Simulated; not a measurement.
# Ti3C2: what a guessed cell relaxes into, part 3 of 4

The task: take a trial cell of Ti3C2 to zero force and stress.

DFT PBE, scalar-relativistic, plane waves, PAW.

## Step 5: Relaxation on the finer mesh

The end of the coarse run is made exact in the group found at a tolerance of 0.06 Å and reduced to its primitive cell.

input.yaml

```yaml
crystal:
  lattice:
    - [2.6531271517, 0.0, 0.0]
    - [0.0, 4.3796808242, 0.0]
    - [0.0, 0.0, 7.6492683503]
  atoms:
    - { symbol: Ti, position: [0.5, 0.5, 0.6476924062], spin: 0.44 }
    - { symbol: Ti, position: [0.5, 0.5, 0.3523075938], spin: 0.44 }
    - { symbol: Ti, position: [0.5, 0.5, 0.0] }
    - { symbol: C, position: [0.7476848674, 0.0, 0.0] }
    - { symbol: C, position: [0.2523151326, 0.0, 0.0] }
basis:
  ecutwfc: 420
kpoints:
  mp_grid: { grid: [14, 8, 6] }
hamiltonian:
  xc: pbe
scf:
  occupations: { method: gaussian, width: 0.1 }
output:
  forces: true
  stress: true
  eigenvalues: true
  populations: true
  write_density: true
  write_potential: true
  elf: true
  volumetric_format: npy
magnetization:
  spin_polarized: true
relax:
  adjacent_minimum: "off"
  f_tol: 0.01
  max_steps: 80
  cell: { stress_tol: 0.05 }
```

Run with:

```console
$ dft run input.yaml --threads 1 --pin off --max-ram 2560MiB --backend cpu --events-out ev --progress --plain --runs-dir out
```

Standard output:

```text
Warning: RAYON_NUM_THREADS=1 ignored (pool sized by the plan → 1); use --threads N
Engine: dft, x86_64-unknown-linux-gnu
Pseudopotentials: kind: paw
Pseudopotential: Ti, paw, valence charge 12, recommended cutoff 420 eV (normal), Ti.paw
Pseudopotential: C, paw, valence charge 4, recommended cutoff 420 eV (normal), C.paw
Functional definition: PBE
  parameter kappa = 0.804
  parameter beta = 0.06672455060314922
  exchange = pbe_x(kappa = kappa, mu = beta*pi^2/3)
  correlation = pbe_c(beta = beta)
Crystal: 5 atoms, lattice volume = 88.883 Å³
Basis set: ecut = 420 eV, 1767 PW (Γ), exchange–correlation on 36×60×108 points (8 copies of the dense FFT grid, shifted against one another)
Bands: 28, of which v1, the nominal top of the filled ones, is band 22 counted from 1 (21 counted from 0)
Symmetry: 8 space group operations
Space group: Pmmm (ITA 47), of the structure as read, at distance tolerance 4.5e-5 Å
Magnetic group: BNS 47.249 (UNI 347), of the structure as read, at distance tolerance 4.5e-5 Å
k-points: 160 of 672
Non-local potential: Ti, projectors of the file, l = 0: 3, l = 1: 2, l = 2: 3, l = 3: 1
Non-local potential: C, projectors of the file, l = 0: 2, l = 1: 2, l = 2: 1
PAW form: soft (Blöchl's): semilocal exchange-correlation on the pseudo side does not see the compensation charge
PAW one-centre angular grid: Ti, 590 points (default); XC on 64 Gauss nodes
PAW one-centre angular grid: C, 110 points (default); XC on 64 Gauss nodes
Initial density: superposition of atomic densities (chi_scale 0.1, normalization cell, long waves kept (reshape's long-wave potential 0.72 eV rms))
Starting moments: Σ|m| = 0.88 μB on 2 of 5 sites
Initial wavefunctions: pseudopotential atomic-orbital guess
Functional: x = pbe(κ = 0.804, μ = 0.2195149727645171), c = pbe(β = 0.06672455060314922)
SCF iter   1: F=—  HF=-7993.332315 eV  |F-HF|=—  |Δ(HF+E_count)|=         —  Δρ=4.99e-2 (↑4.98e-2 ↓4.99e-2)  dr2=3.62e1  dr2_m=1.12e-2  M=0.791 μB ∫|m|=0.907 μB  β_m=0.30  ethr=3.10e-3  ⟨swp⟩=5.2  Hψ=36763  notcnv=0
Mixer restart at iter 1: flushing history
preconditioner: auto → Kerker (q_TF=auto, 2.427 Å⁻¹)  [metal: Δε(μ)=0.002 eV  Ē_g=5.912 eV  σ=0.100 eV  W_gap=0.01  n_scr=16 (ndim 8)  ℏωp=17.6 eV  f_vac=0.000  D(μ)=5.31/eV (n_scr^D=58)]
spin=Collinear: Kerker preconditioning applied to the charge; magnetization (m = ρ↑ − ρ↓) channel mixes plain (no charge-response kernel on spin).
SCF iter   2: F=—  HF=-7996.154202 eV  |F-HF|=—  |Δ(HF+E_count)|=    2.82e0  Δρ=3.12e-2 (↑3.09e-2 ↓3.12e-2)  dr2=1.43e1  dr2_m=8.36e-3  M=0.813 μB ∫|m|=0.889 μB  β_m=0.47  ethr=3.10e-3  ⟨swp⟩=3.0  Hψ=16498  notcnv=0  defer=200
SCF iter   3: F=—  HF=-7995.268573 eV  |F-HF|=—  |Δ(HF+E_count)|=   8.86e-1  Δρ=1.98e-2 (↑1.98e-2 ↓1.97e-2)  dr2=6.78e0  dr2_m=2.66e-3  M=0.818 μB ∫|m|=0.914 μB  β_m=0.48  ethr=3.10e-3  ⟨swp⟩=3.1  Hψ=16996  notcnv=0  defer=160
SCF iter   4: F=—  HF=-7994.224772 eV  |F-HF|=—  |Δ(HF+E_count)|=    1.04e0  Δρ=9.75e-3 (↑9.75e-3 ↓9.45e-3)  dr2=4.68e-1  dr2_m=3.24e-4  M=0.840 μB ∫|m|=0.921 μB  β_m=0.59  ethr=3.10e-3  ⟨swp⟩=2.9  Hψ=15712  notcnv=0  defer=170
SCF iter   5: F=—  HF=-7994.452966 eV  |F-HF|=—  |Δ(HF+E_count)|=   2.28e-1  Δρ=5.71e-3 (↑5.62e-3 ↓5.71e-3)  dr2=2.16e-1  dr2_m=1.40e-4  M=0.859 μB ∫|m|=0.941 μB  β_m=0.71  ethr=1.06e-3  ⟨swp⟩=2.3  Hψ=13251  notcnv=0  defer=157
SCF iter   6: F=—  HF=-7994.528082 eV  |F-HF|=—  |Δ(HF+E_count)|=         —  Δρ=1.89e-3 (↑1.89e-3 ↓1.79e-3)  dr2=1.50e-2  dr2_m=8.01e-4  M=0.920 μB ∫|m|=1.004 μB  β_m=0.71  ethr=4.91e-4  ⟨swp⟩=2.5  Hψ=12886  notcnv=0  defer=157
Mixer restart at iter 6: flushing history
SCF iter   7: F=—  HF=-7994.531474 eV  |F-HF|=—  |Δ(HF+E_count)|=   3.39e-3  Δρ=1.35e-3 (↑1.35e-3 ↓1.03e-3)  dr2=9.14e-3  dr2_m=4.17e-4  M=0.945 μB ∫|m|=1.034 μB  β_m=0.86  ethr=3.42e-5  ⟨swp⟩=1.3  Hψ=11599  notcnv=0  defer=126
SCF iter   8: F=—  HF=-7994.532315 eV  |F-HF|=—  |Δ(HF+E_count)|=   8.41e-4  Δρ=1.29e-3 (↑1.04e-3 ↓1.29e-3)  dr2=9.24e-3  dr2_m=2.60e-5  M=0.973 μB ∫|m|=1.070 μB  β_m=0.74  ethr=2.08e-5  ⟨swp⟩=2.0  Hψ=11918  notcnv=0  defer=134
SCF iter   9: F=—  HF=-7994.532636 eV  |F-HF|=—  |Δ(HF+E_count)|=   3.20e-4  Δρ=4.70e-4 (↑4.70e-4 ↓3.67e-4)  dr2=1.03e-3  dr2_m=3.21e-5  M=0.990 μB ∫|m|=1.092 μB  β_m=0.77  ethr=2.08e-5  ⟨swp⟩=2.0  Hψ=11534  notcnv=0  defer=128
SCF iter  10: F=—  HF=-7994.532828 eV  |F-HF|=—  |Δ(HF+E_count)|=   1.92e-4  Δρ=3.00e-4 (↑1.40e-4 ↓3.00e-4)  dr2=4.14e-4  dr2_m=1.03e-5  M=0.996 μB ∫|m|=1.103 μB  β_m=0.82  ethr=2.34e-6  ⟨swp⟩=2.0  Hψ=11504  notcnv=0  defer=125
SCF iter  11: F=—  HF=-7994.532860 eV  |F-HF|=—  |Δ(HF+E_count)|=   3.19e-5  Δρ=2.11e-4 (↑8.25e-5 ↓2.11e-4)  dr2=1.87e-4  dr2_m=4.10e-6  M=1.000 μB ∫|m|=1.110 μB  β_m=0.82  ethr=9.41e-7  ⟨swp⟩=1.4  Hψ=9278  notcnv=0  defer=127
SCF iter  12: F=—  HF=-7994.532869 eV  |F-HF|=—  |Δ(HF+E_count)|=   9.17e-6  Δρ=5.87e-5 (↑5.87e-5 ↓5.31e-5)  dr2=1.08e-6  dr2_m=2.36e-6  M=1.004 μB ∫|m|=1.117 μB  β_m=0.91  ethr=4.25e-7  ⟨swp⟩=2.0  Hψ=10488  notcnv=0  defer=125
SCF iter  13: F=—  HF=-7994.532814 eV  |F-HF|=—  |Δ(HF+E_count)|=   5.50e-5  Δρ=4.00e-5 (↑4.00e-5 ↓1.64e-5)  dr2=1.92e-6  dr2_m=5.73e-7  M=1.005 μB ∫|m|=1.121 μB  β_m=0.95  ethr=2.45e-9  ⟨swp⟩=2.8  Hψ=16731  notcnv=0  defer=126
SCF iter  14: F=—  HF=-7994.532815 eV  |F-HF|=—  |Δ(HF+E_count)|=   5.32e-7  Δρ=1.23e-5 (↑5.78e-6 ↓1.23e-5)  dr2=3.49e-7  dr2_m=4.59e-8  M=1.006 μB ∫|m|=1.123 μB  β_m=0.98  ethr=2.45e-9  ⟨swp⟩=2.2  Hψ=15481  notcnv=0  defer=126
SCF iter  15: F=—  HF=-7994.532815 eV  |F-HF|=—  |Δ(HF+E_count)|=   1.14e-7  Δρ=6.11e-6 (↑2.15e-6 ↓6.11e-6)  dr2=1.24e-7  dr2_m=5.90e-9  M=1.006 μB ∫|m|=1.124 μB  β_m=0.99  ethr=7.94e-10  ⟨swp⟩=2.0  Hψ=11036  notcnv=0  defer=126
SCF iter  16: F=—  HF=-7994.532815 eV  |F-HF|=—  |Δ(HF+E_count)|=   2.44e-8  Δρ=8.48e-7 (↑8.48e-7 ↓7.29e-7)  dr2=2.54e-9  dr2_m=9.19e-11  M=1.006 μB ∫|m|=1.125 μB  β_m=0.99  ethr=2.83e-10  ⟨swp⟩=2.1  Hψ=11211  notcnv=0  defer=126
iter 17 did not close the SCF: its close was put off until two iterations running show no level that it waits for move by more than its bar (scf_convergence_deferred on its scf_iter line)
SCF iter  17: F=-7994.532815 eV  HF=-7994.532815 eV  |F-HF|=6.68e-10  |Δ(HF+E_count)|=  8.23e-10  Δρ=4.38e-7 (↑4.38e-7 ↓4.31e-7)  dr2=1.07e-9  dr2_m=9.07e-12  M=1.006 μB ∫|m|=1.125 μB  β_m=0.99  ethr=5.78e-12  ⟨swp⟩=7.9  Hψ=51859  notcnv=0
iter 18 did not close the SCF: its close was put off until two iterations running show no level that it waits for move by more than its bar (scf_convergence_deferred on its scf_iter line)
SCF iter  18: F=-7994.532815 eV  HF=-7994.532815 eV  |F-HF|=2.13e-10  |Δ(HF+E_count)|=  8.19e-11  Δρ=1.98e-7 (↑1.98e-7 ↓1.97e-7)  dr2=3.13e-10  dr2_m=2.08e-12  M=1.006 μB ∫|m|=1.125 μB  β_m=0.99  ethr=2.42e-12  ⟨swp⟩=4.7  Hψ=40905  notcnv=0
SCF iter  19: F=-7994.532815 eV  HF=-7994.532815 eV  |F-HF|=3.48e-10  |Δ(HF+E_count)|=  5.37e-11  Δρ=2.02e-7 (↑2.02e-7 ↓1.87e-7)  dr2=3.65e-10  dr2_m=2.87e-13  M=1.006 μB ∫|m|=1.125 μB  ethr=1.00e-12  ⟨swp⟩=4.4  Hψ=37412  notcnv=0
the search or the solves at the SCF's close seem to have found levels that the self-consistency loop had missed (the run counts 2). By its estimate they hold under 1e-12 electrons; where the run keeps them, the occupations were computed again with them
SCF 1 converged in 19 iterations: F = -7994.532815 eV  dr2 = 3.65e-10
relax step   1: F+E_penalty+E_count = -7994.53281479 eV  Δ(F+E_penalty+E_count) = +0.000e0 eV  max|allowed force component| = 1.631e-1 eV/Å  Δτ_max = 0.0000 Å  P = +0.280 GPa  Ω = 88.883 Å³  (19 SCF iters, dr2 threshold 1.00e-7 eV, accepted)
[... 24 lines left out ...]
relax step   2: F+E_penalty+E_count = -7994.53796007 eV  Δ(F+E_penalty+E_count) = -5.145e-3 eV  max|allowed force component| = 1.144e-1 eV/Å  Δτ_max = 0.0077 Å  P = -0.105 GPa  Ω = 89.260 Å³  energy of the carried Pulay correction = -3.217e-4 eV  (12 SCF iters, dr2 threshold 5.00e-7 eV, accepted)
[... 17 lines left out ...]
relax step   3: F+E_penalty+E_count = -7994.53953824 eV  Δ(F+E_penalty+E_count) = -1.578e-3 eV  max|allowed force component| = 3.078e-2 eV/Å  Δτ_max = 0.0032 Å  P = +0.140 GPa  Ω = 88.895 Å³  energy of the carried Pulay correction = -1.034e-5 eV  (10 SCF iters, dr2 threshold 5.00e-7 eV, accepted)
[... 13 lines left out ...]
relax step   4: F+E_penalty+E_count = -7994.53946991 eV  Δ(F+E_penalty+E_count) = +6.833e-5 eV  max|allowed force component| = 2.840e-3 eV/Å  Δτ_max = 0.0011 Å  P = -0.021 GPa  Ω = 89.114 Å³  energy of the carried Pulay correction = -1.969e-4 eV  (8 SCF iters, dr2 threshold 1.18e-7 eV, accepted)
[... 15 lines left out ...]
relax step   5: F+E_penalty+E_count = -7994.53965669 eV  Δ(F+E_penalty+E_count) = -1.868e-4 eV  max|allowed force component| = 3.287e-3 eV/Å  Δτ_max = 0.0000 Å  P = -0.017 GPa  Ω = 89.114 Å³  stress off target by 4.90e-2 GPa  SCF on the basis re-selected at this cell (its energy is not comparable with the rows above)  (10 SCF iters)
basis re-selected at this cell: Δ(F+E_penalty+E_count) = -1.868e-4 eV, ΔP = +0.004 GPa vs the last step (what re-selecting the basis moved, of the pressure what is left beyond the Pulay correction that the steps carried, after the strain that the cell walked since its last selection, with what the two solves' SCF thresholds leave and, on support functions, any second-order correction that the steps lacked; it is no measure of the basis error at this ecutwfc). This SCF's stress stands 4.90e-2 GPa from its target on what of the cell is left free (relax.cell.stress_tol is 5.00e-2 GPa) and its largest allowed force component is 3.29e-3 eV/Å (relax.f_tol is 1.00e-2 eV/Å): within both
SCF converged after 10 iterations
Magnetization: 1.0480 μB (22.5240 up, 21.4760 down)
Absolute magnetization: 1.2038 μB (∫|ρ↑−ρ↓|, with the PAW one-centre terms)
Spin contamination: 0.0533 ħ² per cell (⟨S²⟩ above its minimum at these occupations)
Per-site moments (μB) at R_I (Å): [(0.3576534934092062, 0.9319006657540249), (0.3576534934092063, 0.9319006657540249), (-0.054759313212138144, 0.9343678234830755), (0.004175505302865706, 0.5422952005836693), (0.004175505302865697, 0.5422952005836693)]
Free energy (F): -7994.539657 eV
Harris-Foulkes:  -7994.539657 eV  (|F-HF|=2.64e-11)
Internal energy: -7994.516411 eV  (E = F + TS)
E sigma→0 (E₀):  -7994.528034 eV
Entropy (-TS):   -0.023246 eV (-4.649 meV/atom)
Fermi energy:    8.828995 eV
--- Per-component energies (eV) ---
  E_band       = -644.485522
  E_kinetic    = 1002.407777
  E_local      = -3990.049095  (includes V_loc(G=0)·N_el)
  E_nonlocal   = 86.727213
  E_hartree    = 1635.190675
  E_xc         = -384.969406
  E_vxc        = -480.175539  (∫ρ·V_xc dr)
  E_paw        = -3346.214747  (= ΣΔE_a)
  E_vpaw       = -533.777578  (= ΣTr[D̂ρ^β])
  E_aug_tail   = 0.000382  (compensation charges beyond the density's cutoff)
  E_ewald      = -2997.609209
  E_smearing   = -0.023246  (= −TS)
  E_closure    = -0.000000  (closes the sum)
  Σ components = -7994.539657   (vs F -7994.539657, Δ=0.00e0)
--- Forces (eV/Å), atoms counted from 1 ---
  atom   1  Ti     0.00000000     0.00000000    -0.00328748
  atom   2  Ti     0.00000000     0.00000000     0.00328748
  atom   3  Ti    -0.00000000     0.00000000     0.00000000
  atom   4  C     -0.00008120     0.00000000     0.00000000
  atom   5  C      0.00008120     0.00000000     0.00000000
  max |Σ_I F_I| component: 0.00e0 eV/Å
--- Stress (GPa, compression-positive) ---
       -0.048968       0.000000       0.000000
        0.000000      -0.002096       0.000000
        0.000000       0.000000      -0.000927
  P = ⅓ Tr σ = -0.0173 GPa (-0.173 kbar)
--- Band table (eV; the first three rows and the last of 320) ---
  k-point 0 ↑: bands = ["-48.2054", "-47.9526", "-47.9182", "-25.0025", "-24.6051", "-24.5215", "-24.4027", "-24.3053", "-23.9509", "-23.7889", "-23.6750", "-23.5642", "-9.3716", "-1.7006", "1.4142", "1.5412", "4.6431", "6.9023", "7.4095", "7.5257", "7.9538", "7.9966", "8.2601", "9.1704", "9.7170", "10.2149", "10.4264", "10.4991"]
[... 3 lines left out ...]
--- Relaxed structure (4 steps of the walk, 4 accepted, 1 SCFs on fresh bases) ---
  F+E_penalty+E_count = -7994.53965669 eV   max|allowed force component| = 3.287e-3 eV/Å   (the final SCF, on the basis selected at the relaxed cell)
  cell:  # Å, volume = 89.1139 Å³
    - [2.6590636821974107, 0.0, 0.0]
    - [0.0, 4.335321490876763, 0.0]
    - [0.0, 0.0, 7.7302843837164295]
  atoms:
    - { symbol: Ti, position: [0.5, 0.49999999999999994, 0.6461235458464822] }
    - { symbol: Ti, position: [0.5, 0.49999999999999994, 0.3538764541535178] }
    - { symbol: Ti, position: [0.5, 0.49999999999999994, 0.0] }
    - { symbol: C, position: [0.7472026225847239, 0.0, 0.0] }
    - { symbol: C, position: [0.2527973774152759, 0.0, 0.0] }
--- Löwdin populations: 5 sites ---
  site symbol       q [e]    m [muB]
     0     Ti     11.8088     0.5407
     1     Ti     11.8088     0.5407
     2     Ti     11.5642    -0.0771
     3      C      4.2036     0.0068
     4      C      4.2036     0.0068
  spilling = 0.009339 (of n_electrons = 44.000000)
```

It took 2.4 min on 1 thread of AMD EPYC 9R45 (Zen 5), shared host; peak memory 0.86 GiB.

Step by step:

| step | E - E(step 1) (eV/cell) | largest force component (eV/Å) | pressure (GPa) | volume (Å³) |
| --- | --- | --- | --- | --- |
| 1 | 0.0000 | 0.1631 | 0.28 | 88.88 |
| 2 | -0.0051 | 0.1144 | -0.11 | 89.26 |
| 3 | -0.0067 | 0.0308 | 0.14 | 88.90 |
| 4 | -0.0067 | 0.0028 | -0.02 | 89.11 |
| 5 | -0.0068 | 0.0033 | -0.02 | 89.11 |

Step 1 is the start. Step 5 repeats the geometry before it on a plane-wave basis chosen anew for that cell, so its energy need not be comparable with the rows above.

|  | before | after | change |
| --- | --- | --- | --- |
| a (Å) | 2.653 | 2.659 | +0.2 % |
| b (Å) | 4.380 | 4.335 | -1.0 % |
| c (Å) | 7.649 | 7.730 | +1.1 % |
| volume (Å³/atom) | 17.78 | 17.82 | +0.3 % |
| shortest distance (Å) | 1.314 | 1.315 | 0.0 % |
| space group (0.01 Å) | Pmmm | Pmmm | same |

The run keeps the 8 symmetry operations of the start, so it could not have lowered the symmetry.

Site by site:

```csv
atom,moment in the atom's sphere (μB),Löwdin electrons
Ti1,0.36,11.81
Ti2,0.36,11.81
Ti3,-0.05,11.56
C4,0.00,4.20
C5,0.00,4.20
```

The Löwdin counts miss 0.41 of the 44 electrons, which the atomic orbitals do not span, so they are no charges.

Density in a lattice plane of the grid's cell (edges 2.66 and 4.34 Å, at 0.000 of the third edge), which holds Ti and C.

Ten even steps from '0' (0.20 e/Å³) to '9' (10.27 e/Å³):
```
11111111111111
11111111111111
00000000000000
00000000000000
00000000000000
00000000000000
00000122210000
00001356531000
00013689863100
00014799974100
00013689863100
00001356531000
00000122210000
00000000000000
00000000000000
00000000000000
00000000000000
11111111111111
11111111111111
11111111111111
```
Columns run along the first of these edges and rows up along the second, over one cell in 14 and 20 even steps from the bottom left corner. Atoms in the plane (fractional): Ti at (0.50, 0.50), C at (0.75, 0.00), C at (0.25, 0.00).

ELF in the same plane.

Ten even steps from ' ' (0.00) to '@' (0.87):
```
@@@@++....==%%@@%%==....++@@
@@%%##++++##@@@@@@##++++##%%
%%%%####%%%%%%%%%%%%%%####%%
**************++************
----------::::::::::--------
::::......::------::......::
::......::==**##**==::......
--::::--++**********++--::::
------++##**--..--**##++----
==--==**##++      ++##**==--
------++##**--..--**##++----
--::::--++**********++--::::
::......::==**##**==::......
::::......::------::......::
----------::::::::::--------
**************++************
%%%%####%%%%%%%%%%%%%%####%%
@@%%##++++##@@@@@@##++++##%%
@@@@++....==%%@@%%==....++@@
@@@@--    --%%@@%%--    --@@
```
Columns run along the first of these edges and rows up along the second, over one cell in 14 and 20 even steps from the bottom left corner. Atoms in the plane (fractional): Ti at (0.50, 0.50), C at (0.75, 0.00), C at (0.25, 0.00).

Both are smooth fields of the valence electrons: close to the nuclei they are not physical.

Spin density (up less down) in a lattice plane of the grid's cell (edges 2.66 and 4.34 Å, at 0.000 of the third edge), which holds Ti and C.

Ten even steps from ' ' (-0.06 e/Å³) to '@' (0.01 e/Å³):
```
@@@@@@@@@@@@@@@@@@@@@@@@@@@@
@@@@@@@@@@@@@@@@@@@@@@@@@@@@
@@@@%%%%%%@@@@@@@@@@%%%%%%@@
%%%%%%%%%%%%%%%%%%%%%%%%%%%%
%%%%%%%%%%%%%%%%%%%%%%%%%%%%
%%%%%%%%%%%%%%%%%%%%%%%%%%%%
%%%%%%%%%%%%%%##%%%%%%%%%%%%
%%%%####**************####%%
######++--::::::::::--++####
####**--              --**##
######++--::::::::::--++####
%%%%####**************####%%
%%%%%%%%%%%%%%##%%%%%%%%%%%%
%%%%%%%%%%%%%%%%%%%%%%%%%%%%
%%%%%%%%%%%%%%%%%%%%%%%%%%%%
%%%%%%%%%%%%%%%%%%%%%%%%%%%%
@@@@%%%%%%@@@@@@@@@@%%%%%%@@
@@@@@@@@@@@@@@@@@@@@@@@@@@@@
@@@@@@@@@@@@@@@@@@@@@@@@@@@@
@@@@@@@@@@@@@@@@@@@@@@@@@@@@
```
Columns run along the first of these edges and rows up along the second, over one cell in 14 and 20 even steps from the bottom left corner. Atoms in the plane (fractional): Ti at (0.50, 0.50), C at (0.75, 0.00), C at (0.25, 0.00).

The highest ELF values outside the cores: 0.88 on the C–C line, 0.7 Å from C; 0.84 between the atoms, 0.7 Å from C.

## Step 6: The same system, input altered

input.yaml

```yaml
crystal:
  lattice:
    - [1.40711534, 0.0, 0.0]
    - [0.0, 2.29415242, 0.0]
    - [0.0, 0.0, 4.0906887]
  atoms:
    - { symbol: Ti, position: [0.5, 0.5, 0.6461235458], spin: 0.44 }
    - { symbol: Ti, position: [0.5, 0.5, 0.3538764542], spin: 0.44 }
    - { symbol: Ti, position: [0.5, 0.5, 0.0] }
    - { symbol: C, position: [0.7472026226, 0.0, 0.0] }
    - { symbol: C, position: [0.2527973774, 0.0, 0.0] }
basis:
  ecutwfc: 420
kpoints:
  mp_grid: { grid: [14, 8, 6] }
hamiltonian:
  xc: pbe
scf:
  occupations: { method: gaussian, width: 0.1 }
  max_iter: 100
output:
  forces: true
  eigenvalues: true
  stress: true
magnetization:
  spin_polarized: true
```

Run with:

```console
$ dft run input.yaml --threads 1 --pin off --max-ram 2560MiB --backend cpu --events-out ev --progress --plain --runs-dir out
```

Standard output (excerpt; [...] marks lines left out):

```text
Warning: RAYON_NUM_THREADS=1 ignored (pool sized by the plan → 1); use --threads N
[...]
Pseudopotentials: kind: paw
Pseudopotential: Ti, paw, valence charge 12, recommended cutoff 420 eV (normal), Ti.paw
Pseudopotential: C, paw, valence charge 4, recommended cutoff 420 eV (normal), C.paw
Functional definition: PBE
[...]
Crystal: 5 atoms, lattice volume = 13.205 Å³
Basis set: ecut = 420 eV, 267 PW (Γ), exchange–correlation on 20×32×60 points (8 copies of the dense FFT grid, shifted against one another)
[...]
WARN: the starting moments were not kept: the SCF closed with an absolute magnetisation of 2.5e-7 μB, where they sum to 0.88 μB in size (2 sites). That is at most 0.1 of that sum. Measured as dr2_m measures the in/out step, that magnetisation stands 4.3e-14 eV from none, at or under the [...]
Entropy (-TS):   -0.005138 eV (-1.028 meV/atom)
Fermi energy:    62.758972 eV
[...]
--- Forces (eV/Å), atoms counted from 1 ---
  atom   1  Ti     0.00000000     0.00000000   150.43651104
  atom   2  Ti     0.00000000    -0.00000000  -150.43651104
  atom   3  Ti     0.00000000    -0.00000000     0.00000000
  atom   4  C     45.83104973     0.00000000    -0.00000000
  atom   5  C    -45.83104973    -0.00000000     0.00000000
[...]
--- Stress (GPa, compression-positive) ---
     9000.273449       0.000000       0.000000
        0.000000    3787.213000       0.000000
        0.000000       0.000000    6241.268778
  P = ⅓ Tr σ = 6342.9184 GPa (63429.184 kbar)
--- Band table (eV; the first three rows and the last of 320) ---
[...]
```

Wall time 11 s (1 thread of AMD EPYC 9R45 (Zen 5), shared host); peak memory 0.45 GiB.

## Step 7: Can this result be trusted?

The program finished normally, with warnings (seeded moment not kept). It gives a pressure of 6343 GPa and a largest force of 150.4 eV/Å, far from the sound run.

Lengths in ångström are taken as bohr, or scaled as if they were, so every distance is 0.53 of its value. The shortest distance in the input is 0.70 Å, between atoms 4 (C) and 5 (C).

Fix: remove the wrong conversion.

```csv
run,ending,energy change,pressure (GPa),gap (eV),abs. moment (μB),force (eV/Å),cycles,time
step 5,converged,0,0.0,0.00,1.20,0.00,-,2.4 min
altered,converged,+59.60 eV/atom,6342.9,0.00,0.00,150.44,13,11 s
```

Changing the structure moves the energy by +59.60 eV/atom, and the pressure goes from 0.0 to 6342.9 GPa, the absolute moment goes from 1.20 to 0.00 μB and the largest force goes from 0.00 to 150.44 eV/Å.

[end of part 3 of 4]
